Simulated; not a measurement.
# Rb3Sb2P3: a trial structure relaxed, part 2 of 3

The task: take a trial cell of Rb3Sb2P3 to zero force and stress.

DFT PBE, scalar-relativistic, plane waves, PAW. Earlier steps stand in the parts before.

## 3. A loose first relaxation

The input, input.yaml:

```yaml
crystal:
  lattice:
    - [7.72157822, 0.0, 0.0]
    - [0.0, 7.72157822, 0.0]
    - [0.0, 0.0, 7.72157822]
  atoms:
    - { symbol: Rb, position: [0.5, 0.0, 0.0] }
    - { symbol: Rb, position: [0.0, 0.5, 0.0] }
    - { symbol: Rb, position: [0.0, 0.0, 0.5] }
    - { symbol: Sb, position: [0.5, 0.5, 0.5] }
    - { symbol: Sb, position: [0.0, 0.0, 0.0] }
    - { symbol: P, position: [0.0, 0.5, 0.5] }
    - { symbol: P, position: [0.5, 0.0, 0.5] }
    - { symbol: P, position: [0.5, 0.5, 0.0] }
basis:
  ecutwfc: 420
kpoints:
  mp_grid: { grid: [2, 2, 2] }
hamiltonian:
  xc: pbe
scf:
  occupations: { method: gaussian, width: 0.1 }
  lower_state_search: "off"
output:
  forces: true
  stress: true
  eigenvalues: true
relax:
  adjacent_minimum: "off"
  f_tol: 0.04
  max_steps: 70
  cell: { stress_tol: 0.4 }
```

Started as:

```console
$ dft run input.yaml --threads 1 --pin off --max-ram 2048MiB --backend cpu --events-out ev --progress --plain --runs-dir out
```

The program printed:

```text
Warning: RAYON_NUM_THREADS=1 ignored (pool sized by the plan → 1); use --threads N
Engine: dft, aarch64-unknown-linux-gnu
Pseudopotentials: kind: paw
Pseudopotential: Rb, paw, valence charge 9, recommended cutoff 420 eV (normal), Rb.paw
Pseudopotential: Sb, paw, valence charge 15, recommended cutoff 420 eV (normal), Sb.paw
Pseudopotential: P, paw, valence charge 5, recommended cutoff 420 eV (normal), P.paw
Functional definition: PBE
  parameter kappa = 0.804
  parameter beta = 0.06672455060314922
  exchange = pbe_x(kappa = kappa, mu = beta*pi^2/3)
  correlation = pbe_c(beta = beta)
Crystal: 8 atoms, lattice volume = 460.382 Å³
Basis set: ecut = 420 eV, 9045 PW (Γ), exchange–correlation on 108×108×108 points (8 copies of the dense FFT grid, shifted against one another)
Bands: 44, of which v1, the nominal top of the filled ones, is band 36 counted from 1 (35 counted from 0)
Symmetry: 48 space group operations
Space group: Pm-3m (ITA 221), of the structure as read, at distance tolerance 7.7e-5 Å
k-points: 4 of 8
Non-local potential: Rb, projectors of the file, l = 0: 3, l = 1: 2, l = 2: 2
Non-local potential: Sb, projectors of the file, l = 0: 2, l = 1: 2, l = 2: 2, l = 3: 2
Non-local potential: P, projectors of the file, l = 0: 2, l = 1: 2, l = 2: 2
PAW form: soft (Blöchl's): semilocal exchange-correlation on the pseudo side does not see the compensation charge
PAW one-centre angular grid: Rb, 110 points (default); XC on 64 Gauss nodes
PAW one-centre angular grid: Sb, 590 points (default); XC on 64 Gauss nodes
PAW one-centre angular grid: P, 110 points (default); XC on 64 Gauss nodes
Initial density: superposition of atomic densities (neutral atoms: chi_scale 0, normalization atom), corrected by the library's trained network
Initial wavefunctions: pseudopotential atomic-orbital guess
Functional: x = pbe(κ = 0.804, μ = 0.2195149727645171), c = pbe(β = 0.06672455060314922)
SCF iter   1: F=—  HF=-25028.585122 eV  |F-HF|=—  |Δ(HF+E_count)|=         —  Δρ=1.50e-2  dr2=8.14e0  ethr=1.77e-3  ⟨swp⟩=10.8  Hψ=708  notcnv=0
preconditioner: auto → LDOS  [metal: Δε(μ)=0.045 eV  Ē_g=7.566 eV  σ=0.100 eV  W_gap=0.25  n_scr=80 (ndim 8)  ℏωp=11.7 eV  f_vac=0.090  D(μ)=39.84/eV (n_scr^D=460)  β→1.0]
SCF iter   2: F=—  HF=-25028.497433 eV  |F-HF|=—  |Δ(HF+E_count)|=   8.77e-2  Δρ=1.52e-2  dr2=5.52e0  ethr=1.77e-3  ⟨swp⟩=3.2  Hψ=237  notcnv=0  defer=2
SCF iter   3: F=—  HF=-25028.325699 eV  |F-HF|=—  |Δ(HF+E_count)|=   1.72e-1  Δρ=5.27e-3  dr2=9.98e-1  ethr=1.77e-3  ⟨swp⟩=1.5  Hψ=178  notcnv=0  defer=1
SCF iter   4: F=—  HF=-25028.313496 eV  |F-HF|=—  |Δ(HF+E_count)|=   1.22e-2  Δρ=2.02e-3  dr2=9.08e-2  ethr=1.39e-3  ⟨swp⟩=1.0  Hψ=200  notcnv=0  defer=1
SCF iter   5: F=—  HF=-25028.314001 eV  |F-HF|=—  |Δ(HF+E_count)|=   5.05e-4  Δρ=6.98e-4  dr2=7.80e-3  ethr=1.26e-4  ⟨swp⟩=1.0  Hψ=183  notcnv=0  defer=1
SCF iter   6: F=—  HF=-25028.315489 eV  |F-HF|=—  |Δ(HF+E_count)|=   1.49e-3  Δρ=3.11e-4  dr2=3.36e-3  ethr=1.08e-5  ⟨swp⟩=2.0  Hψ=214  notcnv=0  defer=1
SCF iter   7: F=—  HF=-25028.315489 eV  |F-HF|=—  |Δ(HF+E_count)|=   4.75e-8  Δρ=1.75e-4  dr2=8.84e-4  ethr=4.67e-6  ⟨swp⟩=1.0  Hψ=175  notcnv=0  defer=1
SCF iter   8: F=—  HF=-25028.315478 eV  |F-HF|=—  |Δ(HF+E_count)|=   1.08e-5  Δρ=8.68e-5  dr2=1.66e-4  ethr=1.23e-6  ⟨swp⟩=1.2  Hψ=176  notcnv=0  defer=1
SCF iter   9: F=—  HF=-25028.315481 eV  |F-HF|=—  |Δ(HF+E_count)|=   2.82e-6  Δρ=7.32e-5  dr2=1.25e-4  ethr=2.31e-7  ⟨swp⟩=2.0  Hψ=211  notcnv=0  defer=1
SCF iter  10: F=—  HF=-25028.315465 eV  |F-HF|=—  |Δ(HF+E_count)|=   1.64e-5  Δρ=3.42e-5  dr2=2.65e-5  ethr=1.73e-7  ⟨swp⟩=1.0  Hψ=175  notcnv=0  defer=1
SCF iter  11: F=—  HF=-25028.315635 eV  |F-HF|=—  |Δ(HF+E_count)|=   1.70e-4  Δρ=1.08e-5  dr2=1.51e-6  ethr=3.69e-8  ⟨swp⟩=1.8  Hψ=192  notcnv=0  defer=1
SCF iter  12: F=-25028.315635 eV  HF=-25028.315635 eV  |F-HF|=2.50e-9  |Δ(HF+E_count)|=   5.28e-9  Δρ=1.08e-6  dr2=1.64e-8  ethr=1.39e-10  ⟨swp⟩=8.0  Hψ=837  notcnv=0
SCF 1 converged in 12 iterations: F = -25028.315635 eV  dr2 = 1.64e-8
relax step   1: F+E_penalty+E_count = -25028.31563503 eV  Δ(F+E_penalty+E_count) = +0.000e0 eV  max|allowed force component| = 1.337e-24 eV/Å  Δτ_max = 0.0000 Å  P = -2.735 GPa  Ω = 460.382 Å³  (12 SCF iters, dr2 threshold 1.00e-7 eV, accepted)
Crystal: 8 atoms, lattice volume = 409.744 Å³
Basis set: ecut = 420 eV, 8121 PW (Γ), exchange–correlation on 108×108×108 points (8 copies of the dense FFT grid, shifted against one another)
Initial density: handed on by an earlier stage of this run
Initial wavefunctions: those handed on with the density
SCF iter   1: F=—  HF=-25029.405799 eV  |F-HF|=—  |Δ(HF+E_count)|=         —  Δρ=1.08e-2  dr2=3.28e0  ethr=3.10e-3  ⟨swp⟩=7.5  Hψ=688  notcnv=0
preconditioner: auto → LDOS  [metal: Δε(μ)=0.009 eV  Ē_g=7.770 eV  σ=0.100 eV  W_gap=0.05  n_scr=56 (ndim 8)  ℏωp=12.4 eV  f_vac=0.031  D(μ)=42.12/eV (n_scr^D=514)  β→1.0]
SCF iter   2: F=—  HF=-25029.355655 eV  |F-HF|=—  |Δ(HF+E_count)|=   5.01e-2  Δρ=1.86e-2  dr2=4.16e0  ethr=3.10e-3  ⟨swp⟩=2.8  Hψ=239  notcnv=0  defer=2
SCF iter   3: F=—  HF=-25029.225015 eV  |F-HF|=—  |Δ(HF+E_count)|=   1.31e-1  Δρ=1.08e-2  dr2=1.69e0  ethr=3.10e-3  ⟨swp⟩=1.0  Hψ=174  notcnv=0  defer=2
SCF iter   4: F=—  HF=-25029.194261 eV  |F-HF|=—  |Δ(HF+E_count)|=   3.08e-2  Δρ=3.73e-3  dr2=3.96e-1  ethr=2.35e-3  ⟨swp⟩=1.8  Hψ=181  notcnv=0  defer=2
SCF iter   5: F=—  HF=-25029.179315 eV  |F-HF|=—  |Δ(HF+E_count)|=   1.49e-2  Δρ=1.10e-3  dr2=2.69e-2  ethr=5.50e-4  ⟨swp⟩=1.0  Hψ=199  notcnv=0  defer=1
SCF iter   6: F=—  HF=-25029.179872 eV  |F-HF|=—  |Δ(HF+E_count)|=   5.57e-4  Δρ=1.44e-3  dr2=4.56e-2  ethr=3.73e-5  ⟨swp⟩=1.2  Hψ=187  notcnv=0  defer=1
SCF iter   7: F=—  HF=-25029.178823 eV  |F-HF|=—  |Δ(HF+E_count)|=   1.05e-3  Δρ=6.05e-4  dr2=6.02e-3  ethr=3.73e-5  ⟨swp⟩=1.0  Hψ=175  notcnv=0  defer=1
SCF iter   8: F=—  HF=-25029.178651 eV  |F-HF|=—  |Δ(HF+E_count)|=   1.72e-4  Δρ=1.32e-4  dr2=1.13e-4  ethr=8.36e-6  ⟨swp⟩=1.0  Hψ=175  notcnv=0  defer=1
SCF iter   9: F=—  HF=-25029.178872 eV  |F-HF|=—  |Δ(HF+E_count)|=   2.20e-4  Δρ=8.49e-5  dr2=1.53e-4  ethr=1.57e-7  ⟨swp⟩=2.5  Hψ=225  notcnv=0  defer=1
SCF iter  10: F=—  HF=-25029.178869 eV  |F-HF|=—  |Δ(HF+E_count)|=   2.42e-6  Δρ=3.73e-5  dr2=3.43e-5  ethr=1.57e-7  ⟨swp⟩=1.0  Hψ=175  notcnv=0  defer=1
SCF iter  11: F=-25029.178868 eV  HF=-25029.178868 eV  |F-HF|=4.06e-8  |Δ(HF+E_count)|=   9.72e-7  Δρ=2.92e-6  dr2=8.10e-8  ethr=1.11e-9  ⟨swp⟩=7.8  Hψ=766  notcnv=0
SCF 2 converged in 11 iterations: F = -25029.178868 eV  dr2 = 8.10e-8
relax step   2: F+E_penalty+E_count = -25029.17886828 eV  Δ(F+E_penalty+E_count) = -8.632e-1 eV  max|allowed force component| = 3.964e-25 eV/Å  Δτ_max = 0.0000 Å  P = -2.681 GPa  Ω = 409.744 Å³  energy of the carried Pulay correction = +1.823e-3 eV  (11 SCF iters, dr2 threshold 8.00e-7 eV, accepted)
Crystal: 8 atoms, lattice volume = 350.550 Å³
Basis set: ecut = 420 eV, 6859 PW (Γ), exchange–correlation on 108×108×108 points (8 copies of the dense FFT grid, shifted against one another)
SCF iter   1: F=—  HF=-25030.461312 eV  |F-HF|=—  |Δ(HF+E_count)|=         —  Δρ=1.37e-2  dr2=4.26e0  ethr=3.10e-3  ⟨swp⟩=8.0  Hψ=751  notcnv=0
preconditioner: auto → Kerker (q_TF=auto, 2.096 Å⁻¹)  [metal: Δε(μ)=0.008 eV  Ē_g=8.003 eV  σ=0.100 eV  W_gap=0.05  n_scr=56 (ndim 8)  ℏωp=13.5 eV  f_vac=0.004  D(μ)=32.45/eV (n_scr^D=436)]
SCF iter   2: F=—  HF=-25030.133056 eV  |F-HF|=—  |Δ(HF+E_count)|=   3.28e-1  Δρ=5.81e-3  dr2=3.09e-1  ethr=3.10e-3  ⟨swp⟩=1.8  Hψ=213  notcnv=0  defer=1
SCF iter   3: F=—  HF=-25030.110607 eV  |F-HF|=—  |Δ(HF+E_count)|=   2.24e-2  Δρ=1.96e-3  dr2=5.22e-2  ethr=4.29e-4  ⟨swp⟩=2.0  Hψ=183  notcnv=0  defer=3
SCF iter   4: F=—  HF=-25030.105819 eV  |F-HF|=—  |Δ(HF+E_count)|=   4.79e-3  Δρ=1.21e-3  dr2=1.85e-2  ethr=7.25e-5  ⟨swp⟩=1.8  Hψ=187  notcnv=0  defer=3
SCF iter   5: F=—  HF=-25030.106012 eV  |F-HF|=—  |Δ(HF+E_count)|=   1.93e-4  Δρ=1.20e-3  dr2=2.75e-2  ethr=2.57e-5  ⟨swp⟩=1.5  Hψ=181  notcnv=0  defer=3
SCF iter   6: F=—  HF=-25030.104954 eV  |F-HF|=—  |Δ(HF+E_count)|=   1.06e-3  Δρ=6.16e-4  dr2=6.84e-3  ethr=2.57e-5  ⟨swp⟩=1.0  Hψ=173  notcnv=0  defer=3
SCF iter   7: F=—  HF=-25030.104658 eV  |F-HF|=—  |Δ(HF+E_count)|=   2.95e-4  Δρ=2.26e-4  dr2=8.68e-4  ethr=9.50e-6  ⟨swp⟩=1.2  Hψ=174  notcnv=0  defer=3
SCF iter   8: F=—  HF=-25030.104624 eV  |F-HF|=—  |Δ(HF+E_count)|=   3.40e-5  Δρ=4.28e-5  dr2=2.39e-5  ethr=1.21e-6  ⟨swp⟩=1.8  Hψ=188  notcnv=0  defer=3
SCF iter   9: F=—  HF=-25030.104832 eV  |F-HF|=—  |Δ(HF+E_count)|=   2.08e-4  Δρ=1.08e-5  dr2=1.22e-6  ethr=3.32e-8  ⟨swp⟩=1.8  Hψ=199  notcnv=0  defer=3
SCF iter  10: F=-25030.104833 eV  HF=-25030.104833 eV  |F-HF|=3.21e-8  |Δ(HF+E_count)|=   2.78e-7  Δρ=2.58e-6  dr2=6.53e-8  ethr=1.11e-9  ⟨swp⟩=11.5  Hψ=753  notcnv=0
SCF 3 converged in 10 iterations: F = -25030.104833 eV  dr2 = 6.53e-8
relax step   3: F+E_penalty+E_count = -25030.10483254 eV  Δ(F+E_penalty+E_count) = -9.260e-1 eV  max|allowed force component| = 3.181e-24 eV/Å  Δτ_max = 0.0000 Å  P = -2.222 GPa  Ω = 350.550 Å³  energy of the carried Pulay correction = +4.243e-3 eV  (10 SCF iters, dr2 threshold 8.00e-7 eV, accepted)
[... 14 lines left out ...]
relax step   4: F+E_penalty+E_count = -25030.67081302 eV  Δ(F+E_penalty+E_count) = -5.660e-1 eV  max|allowed force component| = 1.643e-24 eV/Å  Δτ_max = 0.0000 Å  P = -0.919 GPa  Ω = 297.350 Å³  energy of the carried Pulay correction = +6.742e-3 eV  (9 SCF iters, dr2 threshold 8.00e-7 eV, accepted)
[... 14 lines left out ...]
relax step   5: F+E_penalty+E_count = -25030.69546914 eV  Δ(F+E_penalty+E_count) = -2.466e-2 eV  max|allowed force component| = 9.214e-25 eV/Å  Δτ_max = 0.0000 Å  P = +0.857 GPa  Ω = 268.698 Å³  energy of the carried Pulay correction = +8.237e-3 eV  (8 SCF iters, dr2 threshold 8.00e-7 eV, accepted)
[... 14 lines left out ...]
relax step   6: F+E_penalty+E_count = -25030.72371373 eV  Δ(F+E_penalty+E_count) = -2.824e-2 eV  max|allowed force component| = 3.132e-25 eV/Å  Δτ_max = 0.0000 Å  P = -0.102 GPa  Ω = 281.796 Å³  energy of the carried Pulay correction = +7.540e-3 eV  (8 SCF iters, dr2 threshold 8.00e-7 eV, accepted)
Basis set: ecut = 420 eV, 5497 PW (Γ), exchange–correlation on 90×90×90 points (8 copies of the dense FFT grid, shifted against one another)
Initial wavefunctions: pseudopotential atomic-orbital guess (no wavefunctions were taken with the density)
iter 1 solved again at ethr=7.50e-7 eV; its pass at ethr=3.10e-3 eV (dr2=5.40e-4 eV) is discarded
SCF iter   1: F=—  HF=-25030.719851 eV  |F-HF|=—  |Δ(HF+E_count)|=         —  Δρ=1.24e-4  dr2=4.44e-6  ethr=7.50e-7  ⟨swp⟩=4.2  Hψ=1315  notcnv=0
preconditioner: auto → Kerker (q_TF=auto, 2.173 Å⁻¹)  [metal: Δε(μ)=0.046 eV  Ē_g=8.120 eV  σ=0.100 eV  W_gap=0.25  n_scr=56 (ndim 8)  ℏωp=15.0 eV  f_vac=0.000  D(μ)=21.73/eV (n_scr^D=250)]
SCF iter   2: F=—  HF=-25030.719849 eV  |F-HF|=—  |Δ(HF+E_count)|=   1.88e-6  Δρ=6.63e-5  dr2=1.63e-6  ethr=6.17e-9  ⟨swp⟩=2.8  Hψ=350  notcnv=0
SCF iter   3: F=—  HF=-25030.719860 eV  |F-HF|=—  |Δ(HF+E_count)|=   1.06e-5  Δρ=6.96e-6  dr2=1.22e-7  ethr=2.26e-9  ⟨swp⟩=2.2  Hψ=322  notcnv=0
SCF iter   4: F=—  HF=-25030.719860 eV  |F-HF|=—  |Δ(HF+E_count)|=   1.01e-7  Δρ=1.42e-6  dr2=7.09e-9  ethr=1.69e-10  ⟨swp⟩=2.0  Hψ=236  notcnv=0
iter 5 did not close the SCF: its close was put off for the readings that it lacked (scf_convergence_deferred on its scf_iter line)
SCF iter   5: F=-25030.719860 eV  HF=-25030.719860 eV  |F-HF|=3.64e-10  |Δ(HF+E_count)|=   2.44e-9  Δρ=6.03e-7  dr2=1.32e-9  ethr=9.84e-12  ⟨swp⟩=2.0  Hψ=317  notcnv=0
SCF iter   6: F=-25030.719860 eV  HF=-25030.719860 eV  |F-HF|=8.37e-11  |Δ(HF+E_count)|=  6.51e-10  Δρ=2.14e-7  dr2=2.59e-10  ethr=1.83e-12  ⟨swp⟩=6.2  Hψ=725  notcnv=0
SCF 7 converged in 6 iterations: F = -25030.719860 eV  dr2 = 2.59e-10
relax step   7: F+E_penalty+E_count = -25030.71986001 eV  Δ(F+E_penalty+E_count) = +3.854e-3 eV  max|allowed force component| = 1.124e-25 eV/Å  Δτ_max = 0.0000 Å  P = -0.109 GPa  Ω = 281.796 Å³  stress off target by 1.09e-1 GPa  SCF on the basis re-selected at this cell (its energy is not comparable with the rows above)  (6 SCF iters)
basis re-selected at this cell: Δ(F+E_penalty+E_count) = +3.854e-3 eV, ΔP = -0.007 GPa vs the last step (what re-selecting the basis moved, of the pressure what is left beyond the Pulay correction that the steps carried, after the strain that the cell walked since its last selection, with what the two solves' SCF thresholds leave and, on support functions, any second-order correction that the steps lacked; it is no measure of the basis error at this ecutwfc). The dense FFT grid was sized anew with the basis: this SCF ran on 45×45×45 points, the steps before it on 54×54×54, so part of this shift can come from that change (see relax.cell in the input reference). This SCF's stress stands 1.09e-1 GPa from its target on what of the cell is left free (relax.cell.stress_tol is 4.00e-1 GPa) and its largest allowed force component is 1.12e-25 eV/Å (relax.f_tol is 4.00e-2 eV/Å): within both
SCF converged after 6 iterations
Free energy (F): -25030.719860 eV
Harris-Foulkes:  -25030.719860 eV  (|F-HF|=8.37e-11)
Internal energy: -25030.611182 eV  (E = F + TS)
E sigma→0 (E₀):  -25030.665521 eV
Entropy (-TS):   -0.108678 eV (-13.585 meV/atom)
Fermi energy:    4.337025 eV
--- Per-component energies (eV) ---
  E_band       = -699.093591
  E_kinetic    = 1190.828802
  E_local      = -5821.927738  (includes V_loc(G=0)·N_el)
  E_nonlocal   = 1344.993159
  E_hartree    = 2239.769251
  E_xc         = -843.444353
  E_vxc        = -772.599339  (∫ρ·V_xc dr)
  E_paw        = -18711.202668  (= ΣΔE_a)
  E_vpaw       = -1119.927153  (= ΣTr[D̂ρ^β])
  E_aug_tail   = 0.000004  (compensation charges beyond the density's cutoff)
  E_ewald      = -4429.627639
  E_smearing   = -0.108678  (= −TS)
  E_closure    = 0.000000  (closes the sum)
  Σ components = -25030.719860   (vs F -25030.719860, Δ=0.00e0)
--- Forces (eV/Å), atoms counted from 1 ---
  atom   1  Rb     0.00000000    -0.00000000     0.00000000
  atom   2  Rb    -0.00000000    -0.00000000    -0.00000000
  atom   3  Rb    -0.00000000     0.00000000    -0.00000000
  atom   4  Sb     0.00000000    -0.00000000     0.00000000
  atom   5  Sb     0.00000000    -0.00000000     0.00000000
  atom   6  P     -0.00000000     0.00000000     0.00000000
  atom   7  P      0.00000000    -0.00000000     0.00000000
  atom   8  P     -0.00000000     0.00000000    -0.00000000
  max |Σ_I F_I| component: 1.02e-25 eV/Å
--- Stress (GPa, compression-positive) ---
       -0.109360      -0.000000       0.000000
       -0.000000      -0.109360       0.000000
        0.000000       0.000000      -0.109360
  P = ⅓ Tr σ = -0.1094 GPa (-1.094 kbar)
--- Band table (eV) ---
  k-point 0: bands = ["-25.0294", "-25.0294", "-25.0294", "-25.0238", "-25.0238", "-23.8220", "-23.8220", "-23.8075", "-23.8075", "-23.8075", "-21.5641", "-21.5413", "-21.5413", "-5.9991", "-5.9991", "-5.9991", "-5.7384", "-5.7384", "-5.7384", "-5.7167", "-5.7167", "-5.7167", "-5.3810", "-4.0923", "-4.0923", "-3.8366", "-2.7672", "1.8358", "1.8358", "1.8358", "4.2173", "4.2173", "4.2173", "4.5021", "4.5021", "4.5021", "5.0722", "5.0722", "5.0722", "7.5828", "7.5828", "7.5828", "7.9129", "7.9129"]
  k-point 1: bands = ["-25.0294", "-25.0294", "-25.0294", "-25.0238", "-25.0238", "-23.8220", "-23.8206", "-23.8076", "-23.8076", "-23.8076", "-21.5563", "-21.5511", "-21.5411", "-6.1242", "-6.0664", "-5.9696", "-5.9696", "-5.9002", "-5.7579", "-5.7579", "-5.7247", "-5.7247", "-4.8430", "-4.2742", "-3.7832", "-3.3915", "-2.9841", "1.8458", "1.8458", "3.1365", "3.6467", "3.8215", "4.0696", "4.0696", "4.3682", "4.4199", "4.4199", "4.8421", "4.8421", "5.1183", "7.8040", "7.8040", "8.1140", "8.5516"]
  k-point 2: bands = ["-25.0294", "-25.0294", "-25.0294", "-25.0238", "-25.0238", "-23.8213", "-23.8199", "-23.8076", "-23.8076", "-23.8076", "-21.5509", "-21.5509", "-21.5486", "-6.3775", "-6.2080", "-5.9399", "-5.9399", "-5.9379", "-5.7841", "-5.7560", "-5.7560", "-5.6426", "-4.5687", "-3.9337", "-3.9337", "-3.1715", "-3.0437", "1.8593", "2.9894", "2.9894", "3.2673", "3.9790", "3.9790", "4.1228", "4.1549", "4.2208", "4.2208", "4.4061", "4.4073", "4.8623", "4.8623", "7.6944", "9.8494", "9.8494"]
  k-point 3: bands = ["-25.0294", "-25.0294", "-25.0294", "-25.0238", "-25.0238", "-23.8199", "-23.8199", "-23.8076", "-23.8076", "-23.8076", "-21.5508", "-21.5508", "-21.5508", "-6.5877", "-6.1567", "-6.1567", "-6.1567", "-5.7833", "-5.7833", "-5.6417", "-5.6417", "-5.6417", "-4.3971", "-3.6757", "-3.6757", "-3.6757", "-2.7223", "2.7046", "2.7046", "2.7046", "4.0708", "4.0708", "4.0708", "4.1074", "4.1074", "4.1807", "4.1807", "4.1807", "4.3220", "4.3220", "4.3220", "4.4724", "9.8661", "10.2247"]
--- Relaxed structure (6 steps of the walk, 6 accepted, 1 SCFs on fresh bases) ---
  F+E_penalty+E_count = -25030.71986001 eV   max|allowed force component| = 1.124e-25 eV/Å   (the final SCF, on the basis selected at the relaxed cell)
  cell:  # Å, volume = 281.7961 Å³
    - [6.556090981788131, 7.703719769895984e-33, 1.7975346147614202e-33]
    - [2.5679065848633567e-33, 6.556090981788132, 1.0271626370065257e-33]
    - [2.311115933264683e-33, 1.0271626370065257e-33, 6.556090981788132]
  atoms:
    - { symbol: Rb, position: [0.5, 4.2122310832595807e-42, 9.601409231485428e-43] }
    - { symbol: Rb, position: [-3.544149125593645e-42, 0.5, 9.60140912457484e-43] }
    - { symbol: Rb, position: [-1.0334580878461416e-42, 3.0817425811102546e-42, 0.5] }
    - { symbol: Sb, position: [0.5, 0.5, 0.5] }
    - { symbol: Sb, position: [-4.1616591153170626e-42, -6.504180302327028e-43, 1.2079191990035922e-42] }
    - { symbol: P, position: [-9.488892465647028e-42, 0.5, 0.5] }
    - { symbol: P, position: [0.5, 1.9899694595956264e-41, 0.5] }
    - { symbol: P, position: [0.5, 0.5, -1.2698636988114427e-42] }
```

Wall time 36 s (1 thread of Arm Neoverse V2, shared host); peak memory 0.58 GiB.

Relaxation path:

| step | energy from step 1 (eV/cell) | largest force component (eV/Å) | pressure (GPa) | volume (Å³) |
| --- | --- | --- | --- | --- |
| 1 | 0.0000 | 0.0000 | -2.74 | 460.38 |
| 2 | -0.8632 | 0.0000 | -2.68 | 409.74 |
| 3 | -1.7892 | 0.0000 | -2.22 | 350.55 |
| 4 | -2.3552 | 0.0000 | -0.92 | 297.35 |
| 5 | -2.3798 | 0.0000 | 0.86 | 268.70 |
| 6 | -2.4081 | 0.0000 | -0.10 | 281.80 |
| 7 | -2.4042 | 0.0000 | -0.11 | 281.80 |

Step 1 is the start. Step 7 repeats the geometry before it on a plane-wave basis chosen anew for that cell, so its energy need not be comparable with the rows above.

|  | before | after | change |
| --- | --- | --- | --- |
| a (Å) | 7.722 | 6.556 | -15.1 % |
| b (Å) | 7.722 | 6.556 | -15.1 % |
| c (Å) | 7.722 | 6.556 | -15.1 % |
| volume (Å³/atom) | 57.55 | 35.22 | -38.8 % |
| shortest distance (Å) | 3.861 | 3.278 | -15.1 % |
| space group (0.01 Å) | Pm-3m | Pm-3m | same |

The run keeps the 48 symmetry operations of the start, so it could not have lowered the symmetry.

## 4. Coarse relaxation, continued

The end of the coarse run is made exact in the group found at a tolerance of 0.06 Å and reduced to its primitive cell.

input.yaml, as its differences from that of step 3:

```diff
@@ -2,5 +2,5 @@
   lattice:
-    - [7.72157822, 0.0, 0.0]
-    - [0.0, 7.72157822, 0.0]
-    - [0.0, 0.0, 7.72157822]
+    - [6.5560909818, 0.0, 0.0]
+    - [0.0, 6.5560909818, 0.0]
+    - [0.0, 0.0, 6.5560909818]
   atoms:
@@ -17,3 +17,3 @@
 kpoints:
-  mp_grid: { grid: [2, 2, 2] }
+  mp_grid: { grid: [4, 4, 4] }
 hamiltonian:
```

Started as:

```console
$ dft run input.yaml --threads 1 --pin off --max-ram 2048MiB --backend cpu --events-out ev --progress --plain --runs-dir out
```

The program printed (excerpt; [...] marks lines left out):

```text
[...]
relax step   2: F+E_penalty+E_count = -25031.39205657 eV  Δ(F+E_penalty+E_count) = -1.249e-8 eV  max|allowed force component| = 2.388e-28 eV/Å  Δτ_max = 0.0000 Å  P = +0.222 GPa  Ω = 281.796 Å³  stress off target by 2.22e-1 GPa  SCF on the basis re-selected at this cell (its energy is not [...]
SCF converged after 6 iterations
Free energy (F): -25031.392057 eV
[...]
E sigma→0 (E₀):  -25031.326251 eV
[...]
    - { symbol: Rb, position: [0.0, 0.49999999999999994, 0.0] }
    - { symbol: Rb, position: [0.0, 0.0, 0.49999999999999994] }
    - { symbol: Sb, position: [0.49999999999999994, 0.49999999999999994, 0.49999999999999994] }
    - { symbol: Sb, position: [0.0, 0.0, 0.0] }
    - { symbol: P, position: [0.0, 0.49999999999999994, 0.49999999999999994] }
    - { symbol: P, position: [0.49999999999999994, 0.0, 0.49999999999999994] }
    - { symbol: P, position: [0.49999999999999994, 0.49999999999999994, 0.0] }
```

It took 18 s on 1 thread of Arm Neoverse V2, shared host; peak memory 0.49 GiB.

(Continued in part 3 of 3.)
